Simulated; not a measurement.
# InP: the cost of one run

Computed with an electronic-structure code (DFT PBE+D3(BJ), scalar-relativistic, plane waves, PAW, unless a step's input says otherwise).

## (1) The structure to begin with

Symmetry: P3m1, No. 156, trigonal system. Conventional cell: a = 4.202 Å, b = 4.202 Å, c = 28.000 Å, α = 90.00°, β = 90.00°, γ = 120.00°. In (site symmetry 3m) has 3 P at 2.48 Å as nearest neighbours. Around P (site symmetry 3m) lie 3 In at 2.48 Å.

As a file:

```cif
data_structure
_symmetry_space_group_name_H-M 'P3m1'
_symmetry_Int_Tables_number 156
_cell_length_a 4.2025
_cell_length_b 4.2025
_cell_length_c 28.0000
_cell_angle_alpha 90.000
_cell_angle_beta 90.000
_cell_angle_gamma 120.000
_cell_volume 428.25
loop_
_atom_site_label
_atom_site_type_symbol
_atom_site_symmetry_multiplicity
_atom_site_Wyckoff_symbol
_atom_site_fract_x
_atom_site_fract_y
_atom_site_fract_z
_atom_site_occupancy
In1 In 1 b 0.33333 0.66667 0.50900 1
P1 P 1 c 0.66667 0.33333 0.49100 1
```

This sheet was relaxed beforehand with the same method; its gap on the mesh is 1.14 eV.

## (4) The grid

Atoms count from 1 in the order of the input.

The upper layer of a bilayer is slid over the lower one; relaxed at each slide: the heights of all atoms; the origin of the map has P4 above In1.

First coordinate, slide of the upper layer along the first cell vector, from P4 above In1: 9 values from 0.000 to 0.889, periodic. Second coordinate, slide of the upper layer along the second cell vector, from P4 above In1: 9 values from 0.000 to 0.889, periodic.

Relaxed at each point: the heights of all atoms. Points are written as (first, second).

The two vectors of the plane (Å): (4.202, 0.000, 0.000); (-2.101, 3.639, 0.000).

(The set-up runs are not shown.)

## (5) The run at (0/9, 0/9) of the map's two axes

Contents of input.yaml:

```yaml
crystal:
  lattice:
    - [4.2024829792, 0.0, 0.0]
    - [-2.1012414896, 3.639457019, 0.0]
    - [0.0, 0.0, 18.508050874]
  atoms:
    - { symbol: In, position: [0.3333333333, 0.6666666667, 0.2703702011] }
    - { symbol: P, position: [0.6666666667, 0.3333333333, 0.2431374341] }
    - { symbol: In, position: [0.6666666667, 0.3333333333, 0.5171560711] }
    - { symbol: P, position: [0.3333333333, 0.6666666667, 0.4899233041] }
basis:
  ecutwfc: 420
kpoints:
  mp_grid: { grid: [9, 9, 1] }
hamiltonian:
  xc: pbe
  dispersion: d3bj
scf:
  occupations: { method: gaussian, width: 0.05 }
output:
  forces: true
  eigenvalues: true
relax:
  adjacent_minimum: "off"
  f_tol: 0.003
  max_steps: 20
  constraints: [{ site: 1 }, { sites: [0, 2, 3], fix: xy }]
efield:
  axis: 3
  dipole_correction: true
  ramp_width: 0.04
```

Started as:

```
$ dft run input.yaml --threads 1 --pin off --max-ram 3072MiB --backend cpu --events-out ev --progress --plain --runs-dir out
```

What time and memory should one allow on 1 thread of AMD EPYC 9R45 (Zen 5), shared host?

About 38 s, with a peak of 0.51 GiB.
